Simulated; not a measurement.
# Pt3F2: a trial structure relaxed

Where does Pt3F2 go from the start given, Mg3P2 type (Pn-3m, No. 224)?

Method: DFT PBE, scalar-relativistic, plane waves, PAW.

1 further run of the same task is left out (set aside as unsound or not needed).

### Step 1. Starting point

It takes space group Pn-3m (No. 224, cubic). Conventional cell: a = 5.353 Å, b = 5.353 Å, c = 5.353 Å, α = 90.00°, β = 90.00°, γ = 90.00°. Pt (site symmetry -42m) is surrounded by 4 F at 2.32 Å. F (site symmetry -3m) is surrounded by 6 Pt at 2.32 Å.

As a file:

```
CELL_PARAMETERS angstrom
5.35300 0.00000 0.00000
0.00000 5.35300 0.00000
0.00000 0.00000 5.35300
ATOMIC_POSITIONS crystal
Pt 0.00000 0.50000 0.50000
Pt 0.00000 0.50000 0.00000
Pt 0.50000 0.00000 0.50000
Pt 0.00000 0.00000 0.50000
Pt 0.50000 0.00000 0.00000
Pt 0.50000 0.50000 0.00000
F 0.25000 0.25000 0.25000
F 0.25000 0.75000 0.75000
F 0.75000 0.75000 0.25000
F 0.75000 0.25000 0.75000
```

### Step 2. Quick check of gap, pressure and forces

input.yaml reads:

```yaml
crystal:
  lattice:
    - [5.3530004616, 0.0, 0.0]
    - [0.0, 5.3530004616, 0.0]
    - [0.0, 0.0, 5.3530004616]
  atoms:
    - { symbol: Pt, position: [0.0, 0.5, 0.5] }
    - { symbol: Pt, position: [0.0, 0.5, 0.0] }
    - { symbol: Pt, position: [0.5, 0.0, 0.5] }
    - { symbol: Pt, position: [0.0, 0.0, 0.5] }
    - { symbol: Pt, position: [0.5, 0.0, 0.0] }
    - { symbol: Pt, position: [0.5, 0.5, 0.0] }
    - { symbol: F, position: [0.25, 0.25, 0.25] }
    - { symbol: F, position: [0.25, 0.75, 0.75] }
    - { symbol: F, position: [0.75, 0.75, 0.25] }
    - { symbol: F, position: [0.75, 0.25, 0.75] }
basis:
  ecutwfc: 420
kpoints:
  mp_grid: { grid: [4, 4, 4] }
hamiltonian:
  xc: pbe
scf:
  occupations: { method: gaussian, width: 0.1 }
  lower_state_search: "off"
output:
  forces: true
  stress: true
  eigenvalues: true
```

Run with:

```bash
> dft run input.yaml --threads 1 --pin off --max-ram 2560MiB --backend cpu --events-out ev --progress --plain --runs-dir out
```

The program printed (excerpt; [...] marks lines left out):

```text
Warning: RAYON_NUM_THREADS=1 ignored (pool sized by the plan → 1); use --threads N
[...]
Pseudopotentials: kind: paw
Pseudopotential: Pt, paw, valence charge 18, recommended cutoff 420 eV (normal), Pt.paw
Pseudopotential: F, paw, valence charge 7, recommended cutoff 420 eV (normal), F.paw
Functional definition: PBE
[...]
Crystal: 10 atoms, lattice volume = 153.388 Å³
Basis set: ecut = 420 eV, 2969 PW (Γ), exchange–correlation on 72×72×72 points (8 copies of the dense FFT grid, shifted against one another)
Bands: 82, of which v1, the nominal top of the filled ones, is band 68 counted from 1 (67 counted from 0)
Symmetry: 48 space group operations
Space group: Pn-3m (ITA 224), of the structure as read, at distance tolerance 5.4e-5 Å
[...]
Entropy (-TS):   -0.083415 eV (-8.342 meV/atom)
Fermi energy:    13.798832 eV
[...]
--- Forces (eV/Å), atoms counted from 1 ---
  atom   1  Pt    -0.00000000    -0.00000000    -0.00000000
  atom   2  Pt     0.00000000    -0.00000000    -0.00000000
  atom   3  Pt     0.00000000    -0.00000000     0.00000000
  atom   4  Pt     0.00000000     0.00000000     0.00000000
  atom   5  Pt    -0.00000000     0.00000000     0.00000000
  atom   6  Pt     0.00000000     0.00000000     0.00000000
  atom   7  F      0.00000000    -0.00000000     0.00000000
  atom   8  F      0.00000000    -0.00000000     0.00000000
[...]
--- Stress (GPa, compression-positive) ---
       17.542621       0.000000       0.000000
        0.000000      17.542621       0.000000
        0.000000       0.000000      17.542621
  P = ⅓ Tr σ = 17.5426 GPa (175.426 kbar)
--- Band table (eV; the first three rows and the last of 10) ---
[...]
```

It took 7.6 s on 1 thread of Arm Neoverse V1, shared host; peak memory 0.41 GiB.

From the probe: pressure 17.5 GPa, largest force 0.00 eV/Å, gap on this mesh none (metal). With stress or forces this large, a rough relaxation on a coarse mesh goes ahead of the careful one.

(Part 1 of 3 ends here.)
